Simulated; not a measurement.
# CeO2 (cotunnite type): the structure under pressure, part 3 of 4

Aim: for CeO2 (cotunnite type), follow the structure under pressure.

DFT PBE, scalar-relativistic, plane waves, PAW. The steps go on from the part before.

### Step 4. Cell and atoms relaxed at 40 GPa

It takes the final geometry of step 3.

The input, input.yaml:

```yaml
crystal:
  lattice:
    - [5.7416793739, 0.0, 0.0]
    - [0.0, 3.5021775696, 0.0]
    - [0.0, 0.0, 6.6595313067]
  atoms:
    - { symbol: Ce, position: [0.2515135774, 0.25, 0.1077164056] }
    - { symbol: Ce, position: [0.7515135774, 0.25, 0.3922835944] }
    - { symbol: Ce, position: [0.7484864226, 0.75, 0.8922835944] }
    - { symbol: Ce, position: [0.2484864226, 0.75, 0.6077164056] }
    - { symbol: O, position: [0.3589097122, 0.25, 0.4289888659] }
    - { symbol: O, position: [0.8589097122, 0.25, 0.0710111341] }
    - { symbol: O, position: [0.6410902878, 0.75, 0.5710111341] }
    - { symbol: O, position: [0.1410902878, 0.75, 0.9289888659] }
    - { symbol: O, position: [0.0252458259, 0.75, 0.3321036154] }
    - { symbol: O, position: [0.5252458259, 0.75, 0.1678963846] }
    - { symbol: O, position: [0.9747541741, 0.25, 0.6678963846] }
    - { symbol: O, position: [0.4747541741, 0.25, 0.8321036154] }
scf:
  occupations: { method: fixed }
output:
  forces: true
  stress: true
  eigenvalues: true
hamiltonian:
  xc: pbe
basis:
  ecutwfc: 560
kpoints:
  mp_grid: { grid: [5, 8, 4] }
relax:
  f_tol: 0.005
  max_steps: 60
  cell: { stress_tol: 0.03, p_target: 40 }
```

Launch:

```bash
$ dft run input.yaml --threads 8 --pin off --max-ram 24576MiB --backend cpu --events-out ev --progress --plain --runs-dir out
```

Log:

```text
Warning: RAYON_NUM_THREADS=8 ignored (pool sized by the plan → 8); use --threads N
Engine: dft, x86_64-unknown-linux-gnu
Pseudopotentials: kind: paw
Pseudopotential: Ce, paw, valence charge 12, recommended cutoff 420 eV (normal), Ce.paw
Pseudopotential: O, paw, valence charge 6, recommended cutoff 420 eV (normal), O.paw
Functional definition: PBE
  parameter kappa = 0.804
  parameter beta = 0.06672455060314922
  exchange = pbe_x(kappa = kappa, mu = beta*pi^2/3)
  correlation = pbe_c(beta = beta)
Crystal: 12 atoms, lattice volume = 133.912 Å³
Basis set: ecut = 560 eV, 4015 PW (Γ), exchange–correlation on 90×60×108 points (8 copies of the dense FFT grid, shifted against one another)
Bands: 60, of which v1, the nominal top of the filled ones, is band 48 counted from 1 (47 counted from 0)
Symmetry: 8 space group operations
Space group: Pnma (ITA 62), of the structure as read, at distance tolerance 5.1e-5 Å
k-points: 45 of 160
Non-local potential: Ce, projectors of the file, l = 0: 3, l = 1: 2, l = 2: 2, l = 3: 3
Non-local potential: O, projectors of the file, l = 0: 2, l = 1: 2, l = 2: 1
PAW form: soft (Blöchl's): semilocal exchange-correlation on the pseudo side does not see the compensation charge
PAW one-centre angular grid: Ce, 590 points (default); XC on 64 Gauss nodes
PAW one-centre angular grid: O, 110 points (default); XC on 64 Gauss nodes
Initial density: superposition of atomic densities (neutral atoms: chi_scale 0, normalization atom), corrected by the library's trained network
Initial wavefunctions: pseudopotential atomic-orbital guess
Functional: x = pbe(κ = 0.804, μ = 0.2195149727645171), c = pbe(β = 0.06672455060314922)
SCF iter   1: F=—  HF=-30860.060204 eV  |F-HF|=—  |Δ(HF+E_count)|=         —  Δρ=7.23e-3  dr2=3.30e-2  ethr=1.77e-3  ⟨swp⟩=3.0  Hψ=9956  notcnv=0  defer=169
preconditioner: auto → Resta (q_TF=auto, 2.581 Å⁻¹)  ε∞=9.4  [insulator: Δε(μ)=1.504 eV  Ē_g=10.369 eV  n_scr=38 (ndim 8)  ℏωp=30.1 eV  f_vac=0.005  ε∞_Penn≈9.4]
SCF iter   2: F=—  HF=-30860.065361 eV  |F-HF|=—  |Δ(HF+E_count)|=   5.16e-3  Δρ=4.00e-3  dr2=7.35e-3  ethr=3.43e-5  ⟨swp⟩=3.0  Hψ=4945  notcnv=0  defer=449
SCF iter   3: F=—  HF=-30860.070022 eV  |F-HF|=—  |Δ(HF+E_count)|=   4.66e-3  Δρ=1.92e-3  dr2=3.50e-3  ethr=7.65e-6  ⟨swp⟩=3.2  Hψ=4857  notcnv=0  defer=450
SCF iter   4: F=—  HF=-30860.070993 eV  |F-HF|=—  |Δ(HF+E_count)|=   9.71e-4  Δρ=1.20e-3  dr2=2.01e-3  ethr=3.65e-6  ⟨swp⟩=3.6  Hψ=5188  notcnv=0  defer=450
SCF iter   5: F=—  HF=-30860.070774 eV  |F-HF|=—  |Δ(HF+E_count)|=   2.19e-4  Δρ=3.03e-4  dr2=1.05e-4  ethr=2.09e-6  ⟨swp⟩=2.2  Hψ=3400  notcnv=0  defer=450
SCF iter   6: F=—  HF=-30860.070822 eV  |F-HF|=—  |Δ(HF+E_count)|=   4.85e-5  Δρ=1.38e-4  dr2=2.78e-5  ethr=1.10e-7  ⟨swp⟩=2.4  Hψ=4566  notcnv=0  defer=293
SCF iter   7: F=—  HF=-30860.071071 eV  |F-HF|=—  |Δ(HF+E_count)|=   2.49e-4  Δρ=4.02e-5  dr2=1.53e-6  ethr=2.90e-8  ⟨swp⟩=2.8  Hψ=5307  notcnv=0  defer=295
SCF iter   8: F=—  HF=-30860.071071 eV  |F-HF|=—  |Δ(HF+E_count)|=   2.57e-7  Δρ=1.17e-5  dr2=1.49e-7  ethr=1.59e-9  ⟨swp⟩=2.4  Hψ=4552  notcnv=0  defer=222
SCF iter   9: F=-30860.071071 eV  HF=-30860.071071 eV  |F-HF|=1.49e-8  |Δ(HF+E_count)|=   3.58e-8  Δρ=3.73e-6  dr2=1.97e-8  ethr=1.04e-10  ⟨swp⟩=13.3  Hψ=13330  notcnv=0
SCF 1 converged in 9 iterations: F = -30860.071071 eV  dr2 = 1.97e-8
relax step   1: F+E_penalty+E_count = -30860.07107077 eV  Δ(F+E_penalty+E_count) = +0.000e0 eV  max|allowed force component| = 2.628e-4 eV/Å  Δτ_max = 0.0000 Å  P = +30.003 GPa  Ω = 133.912 Å³  (9 SCF iters, dr2 threshold 1.00e-7 eV, accepted)
Crystal: 12 atoms, lattice volume = 124.175 Å³
Basis set: ecut = 560 eV, 3745 PW (Γ), exchange–correlation on 90×60×108 points (8 copies of the dense FFT grid, shifted against one another)
Initial density: handed on by an earlier stage of this run
Initial wavefunctions: those handed on with the density
iter 1 solved again at ethr=4.85e-4 eV; its pass at ethr=3.10e-3 eV (dr2=4.65e-1 eV) is discarded
SCF iter   1: F=—  HF=-30857.579832 eV  |F-HF|=—  |Δ(HF+E_count)|=         —  Δρ=2.23e-2  dr2=4.97e-1  ethr=4.85e-4  ⟨swp⟩=2.0  Hψ=12395  notcnv=0  defer=365
preconditioner: auto → Resta (q_TF=auto, 2.614 Å⁻¹)  ε∞=9.2  [insulator: Δε(μ)=1.822 eV  Ē_g=10.930 eV  n_scr=38 (ndim 8)  ℏωp=31.3 eV  f_vac=0.005  ε∞_Penn≈9.2]
SCF iter   2: F=—  HF=-30857.553408 eV  |F-HF|=—  |Δ(HF+E_count)|=   2.64e-2  Δρ=1.75e-2  dr2=4.23e-1  ethr=4.85e-4  ⟨swp⟩=4.8  Hψ=5723  notcnv=0  defer=409
SCF iter   3: F=—  HF=-30857.501685 eV  |F-HF|=—  |Δ(HF+E_count)|=   5.17e-2  Δρ=4.46e-3  dr2=1.42e-2  ethr=4.40e-4  ⟨swp⟩=3.4  Hψ=3894  notcnv=0  defer=281
SCF iter   4: F=—  HF=-30857.499354 eV  |F-HF|=—  |Δ(HF+E_count)|=   2.33e-3  Δρ=1.86e-3  dr2=5.10e-3  ethr=1.47e-5  ⟨swp⟩=4.4  Hψ=4763  notcnv=0  defer=448
SCF iter   5: F=—  HF=-30857.498785 eV  |F-HF|=—  |Δ(HF+E_count)|=   5.68e-4  Δρ=3.14e-4  dr2=9.09e-5  ethr=5.32e-6  ⟨swp⟩=3.2  Hψ=4276  notcnv=0  defer=450
SCF iter   6: F=—  HF=-30857.498995 eV  |F-HF|=—  |Δ(HF+E_count)|=   2.10e-4  Δρ=4.45e-4  dr2=2.49e-4  ethr=9.47e-8  ⟨swp⟩=2.9  Hψ=5173  notcnv=0  defer=450
SCF iter   7: F=—  HF=-30857.498970 eV  |F-HF|=—  |Δ(HF+E_count)|=   2.52e-5  Δρ=1.95e-4  dr2=4.60e-5  ethr=9.47e-8  ⟨swp⟩=2.3  Hψ=4117  notcnv=0  defer=450
SCF iter   8: F=-30857.498964 eV  HF=-30857.498964 eV  |F-HF|=1.29e-7  |Δ(HF+E_count)|=   5.63e-6  Δρ=1.57e-5  dr2=1.77e-7  ethr=1.25e-9  ⟨swp⟩=21.4  Hψ=25120  notcnv=0
SCF 2 converged in 8 iterations: F = -30857.498964 eV  dr2 = 1.77e-7
relax step   2: F+E_penalty+E_count = -30857.49896425 eV  Δ(F+E_penalty+E_count) = +2.572e0 eV  max|allowed force component| = 3.078e-1 eV/Å  Δτ_max = 0.0531 Å  P = +55.533 GPa  Ω = 124.175 Å³  energy of the carried Pulay correction = +2.147e-3 eV  (8 SCF iters, dr2 threshold 1.20e-6 eV, rejected (line search))
Crystal: 12 atoms, lattice volume = 129.941 Å³
Basis set: ecut = 560 eV, 3917 PW (Γ), exchange–correlation on 90×60×108 points (8 copies of the dense FFT grid, shifted against one another)
iter 1 solved again at ethr=2.95e-4 eV; its pass at ethr=3.10e-3 eV (dr2=2.83e-1 eV) is discarded
SCF iter   1: F=—  HF=-30859.254679 eV  |F-HF|=—  |Δ(HF+E_count)|=         —  Δρ=1.59e-2  dr2=2.78e-1  ethr=2.95e-4  ⟨swp⟩=1.8  Hψ=12163  notcnv=0  defer=372
preconditioner: auto → Resta (q_TF=auto, 2.594 Å⁻¹)  ε∞=9.7  [insulator: Δε(μ)=1.387 eV  Ē_g=10.364 eV  n_scr=38 (ndim 8)  ℏωp=30.6 eV  f_vac=0.005  ε∞_Penn≈9.7]
SCF iter   2: F=—  HF=-30859.252063 eV  |F-HF|=—  |Δ(HF+E_count)|=   2.62e-3  Δρ=1.35e-2  dr2=2.60e-1  ethr=2.90e-4  ⟨swp⟩=4.6  Hψ=5500  notcnv=0  defer=438
SCF iter   3: F=—  HF=-30859.216270 eV  |F-HF|=—  |Δ(HF+E_count)|=   3.58e-2  Δρ=2.92e-3  dr2=7.28e-3  ethr=2.71e-4  ⟨swp⟩=3.0  Hψ=3857  notcnv=0  defer=251
SCF iter   4: F=—  HF=-30859.214727 eV  |F-HF|=—  |Δ(HF+E_count)|=   1.54e-3  Δρ=1.00e-3  dr2=1.17e-3  ethr=7.59e-6  ⟨swp⟩=3.8  Hψ=5125  notcnv=0  defer=449
SCF iter   5: F=—  HF=-30859.214558 eV  |F-HF|=—  |Δ(HF+E_count)|=   1.69e-4  Δρ=4.47e-4  dr2=2.07e-4  ethr=1.22e-6  ⟨swp⟩=2.3  Hψ=4159  notcnv=0  defer=450
SCF iter   6: F=—  HF=-30859.214567 eV  |F-HF|=—  |Δ(HF+E_count)|=   8.93e-6  Δρ=2.35e-4  dr2=6.21e-5  ethr=2.16e-7  ⟨swp⟩=3.0  Hψ=5209  notcnv=0  defer=450
SCF iter   7: F=—  HF=-30859.214578 eV  |F-HF|=—  |Δ(HF+E_count)|=   1.12e-5  Δρ=1.13e-4  dr2=1.38e-5  ethr=6.47e-8  ⟨swp⟩=2.8  Hψ=4927  notcnv=0  defer=383
SCF iter   8: F=—  HF=-30859.214576 eV  |F-HF|=—  |Δ(HF+E_count)|=   2.66e-6  Δρ=1.36e-5  dr2=2.16e-7  ethr=1.44e-8  ⟨swp⟩=3.0  Hψ=5235  notcnv=0  defer=327
SCF iter   9: F=—  HF=-30859.214782 eV  |F-HF|=—  |Δ(HF+E_count)|=   2.07e-4  Δρ=8.07e-6  dr2=8.11e-8  ethr=2.25e-10  ⟨swp⟩=2.3  Hψ=4857  notcnv=0  defer=297
SCF iter  10: F=—  HF=-30859.214782 eV  |F-HF|=—  |Δ(HF+E_count)|=   8.56e-9  Δρ=2.16e-6  dr2=5.85e-9  ethr=8.45e-11  ⟨swp⟩=3.1  Hψ=5326  notcnv=0  defer=297
SCF iter  11: F=—  HF=-30859.214782 eV  |F-HF|=—  |Δ(HF+E_count)|=  5.09e-10  Δρ=3.97e-7  dr2=1.80e-10  ethr=6.10e-12  ⟨swp⟩=2.6  Hψ=3669  notcnv=0  defer=297
SCF iter  12: F=-30859.214782 eV  HF=-30859.214782 eV  |F-HF|=3.64e-12  |Δ(HF+E_count)|=  3.64e-12  Δρ=5.58e-8  dr2=3.20e-12  ethr=1.00e-12  ⟨swp⟩=22.2  Hψ=22480  notcnv=0
the search or the solves at the SCF's close seem to have found levels that the self-consistency loop had missed (the run counts 1). By its estimate they hold under 1e-12 electrons; where the run keeps them, the occupations were computed again with them
SCF 3 converged in 12 iterations: F = -30859.214782 eV  dr2 = 3.20e-12
relax step   3: F+E_penalty+E_count = -30859.21478248 eV  Δ(F+E_penalty+E_count) = +8.563e-1 eV  max|allowed force component| = 4.462e-2 eV/Å  Δτ_max = 0.0132 Å  P = +39.442 GPa  Ω = 129.941 Å³  energy of the carried Pulay correction = +8.431e-4 eV  (12 SCF iters, accepted)
[... 10 lines left out ...]
relax step   4: F+E_penalty+E_count = -30859.14604279 eV  Δ(F+E_penalty+E_count) = +6.874e-2 eV  max|allowed force component| = 5.682e-2 eV/Å  Δτ_max = 0.0105 Å  P = +39.853 GPa  Ω = 129.665 Å³  energy of the carried Pulay correction = +9.020e-4 eV  (6 SCF iters, dr2 threshold 1.20e-6 eV, accepted)
[... 11 lines left out ...]
relax step   5: F+E_penalty+E_count = -30859.15054001 eV  Δ(F+E_penalty+E_count) = -4.497e-3 eV  max|allowed force component| = 5.414e-3 eV/Å  Δτ_max = 0.0062 Å  P = +40.015 GPa  Ω = 129.678 Å³  energy of the carried Pulay correction = +8.983e-4 eV  (6 SCF iters, dr2 threshold 2.85e-7 eV, accepted)
[... 10 lines left out ...]
relax step   6: F+E_penalty+E_count = -30859.15150686 eV  Δ(F+E_penalty+E_count) = -9.668e-4 eV  max|allowed force component| = 5.942e-4 eV/Å  Δτ_max = 0.0005 Å  P = +40.000 GPa  Ω = 129.682 Å³  energy of the carried Pulay correction = +8.977e-4 eV  (6 SCF iters, dr2 threshold 1.27e-8 eV, accepted)
Basis set: ecut = 560 eV, 3917 PW (Γ), exchange–correlation on 90×54×108 points (8 copies of the dense FFT grid, shifted against one another)
Initial wavefunctions: pseudopotential atomic-orbital guess (no wavefunctions were taken with the density)
iter 1 solved again at ethr=6.75e-7 eV; its pass at ethr=3.10e-3 eV (dr2=6.48e-4 eV) is discarded
SCF iter   1: F=—  HF=-30859.150329 eV  |F-HF|=—  |Δ(HF+E_count)|=         —  Δρ=5.48e-5  dr2=3.66e-7  ethr=6.75e-7  ⟨swp⟩=3.1  Hψ=17352  notcnv=0  defer=450
eigensolver tolerance schedule: the retry pair's looser diagonalisation over-reported the residual by 1771.06 of it (diagonalisation noise at 0.63 of the residual, at the tolerance the schedule requests for it); recorded, not acted on — ethr = c·dr2/N_el stays at c = 1.0e-1
preconditioner: auto → Resta (q_TF=auto, 2.595 Å⁻¹)  ε∞=9.5  [insulator: Δε(μ)=1.528 eV  Ē_g=10.503 eV  n_scr=38 (ndim 8)  ℏωp=30.6 eV  f_vac=0.005  ε∞_Penn≈9.5]
SCF iter   2: F=—  HF=-30859.150555 eV  |F-HF|=—  |Δ(HF+E_count)|=   2.26e-4  Δρ=2.90e-5  dr2=1.04e-7  ethr=3.81e-10  ⟨swp⟩=3.7  Hψ=6049  notcnv=0  defer=353
SCF iter   3: F=—  HF=-30859.150556 eV  |F-HF|=—  |Δ(HF+E_count)|=   3.38e-7  Δρ=7.59e-6  dr2=5.39e-8  ethr=1.09e-10  ⟨swp⟩=2.0  Hψ=4486  notcnv=0  defer=352
SCF iter   4: F=—  HF=-30859.150556 eV  |F-HF|=—  |Δ(HF+E_count)|=   2.71e-9  Δρ=3.77e-6  dr2=1.65e-8  ethr=5.61e-11  ⟨swp⟩=2.9  Hψ=4955  notcnv=0  defer=353
SCF iter   5: F=—  HF=-30859.150556 eV  |F-HF|=—  |Δ(HF+E_count)|=   1.38e-9  Δρ=7.43e-7  dr2=4.32e-10  ethr=1.72e-11  ⟨swp⟩=2.0  Hψ=3399  notcnv=0  defer=353
SCF iter   6: F=-30859.150556 eV  HF=-30859.150556 eV  |F-HF|=7.28e-12  |Δ(HF+E_count)|=  1.46e-11  Δρ=2.43e-7  dr2=3.24e-11  ethr=1.00e-12  ⟨swp⟩=14.2  Hψ=16408  notcnv=0
SCF 7 converged in 6 iterations: F = -30859.150556 eV  dr2 = 3.24e-11
relax step   7: F+E_penalty+E_count = -30859.15055575 eV  Δ(F+E_penalty+E_count) = +9.511e-4 eV  max|allowed force component| = 5.541e-4 eV/Å  Δτ_max = 0.0000 Å  P = +40.003 GPa  Ω = 129.682 Å³  stress off target by 8.74e-3 GPa  SCF on the basis re-selected at this cell (its energy is not comparable with the rows above)  (6 SCF iters)
basis re-selected at this cell: Δ(F+E_penalty+E_count) = +9.511e-4 eV, ΔP = +0.003 GPa vs the last step (what re-selecting the basis moved, of the pressure what is left beyond the Pulay correction that the steps carried, after the strain that the cell walked since its last selection, with what the two solves' SCF thresholds leave and, on support functions, any second-order correction that the steps lacked; it is no measure of the basis error at this ecutwfc). The dense FFT grid was sized anew with the basis: this SCF ran on 45×27×54 points, the steps before it on 45×30×54, so part of this shift can come from that change (see relax.cell in the input reference). This SCF's stress stands 8.74e-3 GPa from its target on what of the cell is left free (relax.cell.stress_tol is 3.00e-2 GPa) and its largest allowed force component is 5.54e-4 eV/Å (relax.f_tol is 5.00e-3 eV/Å): within both
SCF converged after 6 iterations
Free energy (F): -30859.150556 eV
Harris-Foulkes:  -30859.150556 eV  (|F-HF|=7.28e-12)
Internal energy: -30859.150556 eV  (E = F + TS)
E sigma→0 (E₀):  -30859.150556 eV
Fermi energy:    15.378926 eV
--- Per-component energies (eV) ---
  E_band       = 456.836193
  E_kinetic    = 3010.890675
  E_local      = -2708.078238  (includes V_loc(G=0)·N_el)
  E_nonlocal   = 118.693114
  E_hartree    = 980.609228
  E_xc         = -1536.927848
  E_vxc        = -1813.979977  (∫ρ·V_xc dr)
  E_paw        = -23142.212835  (= ΣΔE_a)
  E_vpaw       = -111.912714  (= ΣTr[D̂ρ^β])
  E_aug_tail   = 0.004948  (compensation charges beyond the density's cutoff)
  E_ewald      = -7582.129600
  E_smearing   = -0.000000  (= −TS)
  E_closure    = -0.000000  (closes the sum)
  Σ components = -30859.150556   (vs F -30859.150556, Δ=0.00e0)
--- Forces (eV/Å), atoms counted from 1 ---
  atom   1  Ce    -0.00031693    -0.00000000    -0.00055408
  atom   2  Ce    -0.00031693    -0.00000000     0.00055408
  atom   3  Ce     0.00031693    -0.00000000     0.00055408
  atom   4  Ce     0.00031693    -0.00000000    -0.00055408
  atom   5  O      0.00004205    -0.00000000     0.00053673
  atom   6  O      0.00004205    -0.00000000    -0.00053673
  atom   7  O     -0.00004205    -0.00000000    -0.00053673
  atom   8  O     -0.00004205    -0.00000000     0.00053673
  atom   9  O      0.00022382     0.00000000    -0.00019299
  atom  10  O      0.00022382     0.00000000     0.00019299
  atom  11  O     -0.00022382     0.00000000     0.00019299
  atom  12  O     -0.00022382    -0.00000000    -0.00019299
  max |Σ_I F_I| component: 3.58e-17 eV/Å
--- Stress (GPa, compression-positive) ---
       40.000073      -0.000000       0.000000
       -0.000000      40.000551       0.000000
        0.000000       0.000000      40.008744
  P = ⅓ Tr σ = 40.0031 GPa (400.031 kbar)
--- Band table (eV; the first three rows and the last of 45) ---
  k-point 0: bands = ["-17.7076", "-17.2717", "-17.2171", "-17.2075", "-5.1323", "-4.5464", "-3.7431", "-3.1549", "-2.5317", "-1.8993", "-1.6797", "-1.3250", "-0.2942", "-0.1970", "0.3080", "0.3675", "0.4147", "0.4910", "0.5831", "0.9624", "1.9513", "2.4053", "3.1545", "3.5461", "10.8767", "11.0085", "11.0909", "11.1472", "11.3950", "11.6479", "11.6906", "11.7083", "12.2221", "12.3171", "12.3290", "12.3548", "12.6993", "12.7600", "13.4296", "13.4431", "13.5254", "13.5711", "14.0034", "14.0853", "14.4642", "15.1016", "15.2283", "15.3789", "16.9414", "17.0326", "17.1429", "17.1432", "17.1475", "17.2954", "17.3495", "17.3572", "17.3967", "17.4250", "17.4351", "17.4357"]
  k-point 1: bands = ["-17.6605", "-17.3803", "-17.1943", "-17.1732", "-4.9486", "-4.2898", "-3.7369", "-3.5639", "-2.5425", "-2.3485", "-1.9103", "-1.3182", "-0.2258", "0.1782", "0.4408", "0.5058", "0.5162", "0.5575", "0.6225", "1.0194", "2.1944", "2.3072", "2.8087", "3.3723", "10.8807", "11.1203", "11.1686", "11.2247", "11.3389", "11.3502", "11.3955", "11.9829", "12.2140", "12.2906", "12.4516", "12.5876", "12.6732", "13.0299", "13.0649", "13.4667", "13.5813", "13.9023", "13.9286", "14.0323", "14.5579", "15.0350", "15.0393", "15.0836", "16.9118", "17.0006", "17.1652", "17.2166", "17.2598", "17.3081", "17.3379", "17.3508", "17.3996", "17.4238", "17.4295", "17.4497"]
  k-point 2: bands = ["-17.5359", "-17.5359", "-17.1704", "-17.1704", "-4.4449", "-4.4449", "-3.5660", "-3.5660", "-3.0528", "-3.0528", "-1.4442", "-1.4442", "-0.0447", "-0.0447", "0.4279", "0.4279", "0.4943", "0.4943", "1.5987", "1.5987", "1.9270", "1.9270", "2.9032", "2.9032", "10.9064", "10.9064", "11.1658", "11.1658", "11.4879", "11.4879", "11.8601", "11.8601", "11.9499", "11.9499", "12.6820", "12.6820", "12.7419", "12.7419", "13.4922", "13.4922", "13.7222", "13.7222", "14.1988", "14.1988", "14.5754", "14.5754", "14.8799", "14.8799", "16.9357", "16.9357", "17.2216", "17.2216", "17.3306", "17.3306", "17.3847", "17.3847", "17.4138", "17.4138", "17.4229", "17.4229"]
  k-point 44: bands = ["-17.1911", "-17.1911", "-17.1270", "-17.1270", "-4.7946", "-4.7946", "-4.5552", "-4.5552", "-2.1745", "-2.1745", "-2.0037", "-2.0037", "-0.4666", "-0.4666", "-0.3110", "-0.3110", "0.3242", "0.3242", "0.5734", "0.5734", "2.6986", "2.6986", "3.0060", "3.0060", "10.8825", "10.8825", "10.8826", "10.8826", "11.8990", "11.8990", "12.1382", "12.1382", "12.9176", "12.9176", "12.9928", "12.9928", "13.5504", "13.5504", "13.6035", "13.6035", "14.2390", "14.2390", "14.2914", "14.2914", "14.6024", "14.6024", "14.8159", "14.8159", "17.0921", "17.0921", "17.1478", "17.1478", "17.2249", "17.2249", "17.2396", "17.2396", "17.4168", "17.4168", "17.4604", "17.4604"]
--- Relaxed structure (6 steps of the walk, 5 accepted, 1 SCFs on fresh bases) ---
  F+E_penalty+E_count = -30859.15055575 eV   max|allowed force component| = 5.541e-4 eV/Å   (the final SCF, on the basis selected at the relaxed cell)
  cell:  # Å, volume = 129.6821 Å³
    - [5.6687024996729445, 0.0, 0.0]
    - [0.0, 3.464813829960856, 0.0]
    - [0.0, 0.0, 6.602623190845827]
  atoms:
    - { symbol: Ce, position: [0.2516347256107666, 0.25, 0.10955925705914585] }
    - { symbol: Ce, position: [0.7516347256107668, 0.25, 0.3904407429408542] }
    - { symbol: Ce, position: [0.7483652743892334, 0.7500000000000001, 0.8904407429408545] }
    - { symbol: Ce, position: [0.24836527438923348, 0.7500000000000001, 0.6095592570591458] }
    - { symbol: O, position: [0.3579791110971995, 0.25, 0.43015271117352954] }
    - { symbol: O, position: [0.8579791110971995, 0.25, 0.0698472888264706] }
    - { symbol: O, position: [0.6420208889028006, 0.7500000000000001, 0.5698472888264707] }
    - { symbol: O, position: [0.1420208889028006, 0.7500000000000001, 0.9301527111735296] }
    - { symbol: O, position: [0.02654671306230353, 0.7500000000000001, 0.32972525624661947] }
    - { symbol: O, position: [0.5265467130623036, 0.7500000000000001, 0.17027474375338061] }
    - { symbol: O, position: [0.9734532869376966, 0.25, 0.6702747437533806] }
    - { symbol: O, position: [0.47345328693769645, 0.25, 0.8297252562466197] }
```

Wall time 22 s (8 threads of Intel Xeon 6975P-C (Granite Rapids), shared host); peak memory 1.2 GiB.

The steps of the relaxation:

```csv
step,E - E(step 1) (eV/cell),largest force component (eV/Å),pressure (GPa),volume (Å³)
1,0.0000,0.0003,30.00,133.91
2,2.5721,0.3078,55.53,124.18
3,0.8563,0.0446,39.44,129.94
4,0.9250,0.0568,39.85,129.66
5,0.9205,0.0054,40.01,129.68
6,0.9196,0.0006,40.00,129.68
7,0.9205,0.0006,40.00,129.68
```

Step 1 is the start. Step 7 repeats the geometry before it on a plane-wave basis chosen anew for that cell, so its energy need not be comparable with the rows above. Step 2 was tried and not accepted.

«Before» is this run's own start.

|  | before | after | change |
| --- | --- | --- | --- |
| a (Å) | 5.742 | 5.669 | -1.3 % |
| b (Å) | 3.502 | 3.465 | -1.1 % |
| c (Å) | 6.660 | 6.603 | -0.9 % |
| volume (Å³/atom) | 11.16 | 10.81 | -3.2 % |
| shortest distance (Å) | 2.210 | 2.189 | -1.0 % |
| space group (0.01 Å) | Pnma | Pnma | same |

The run keeps the 8 symmetry operations of the start, so it could not have lowered the symmetry.

(Part 3 of 4 ends here.)
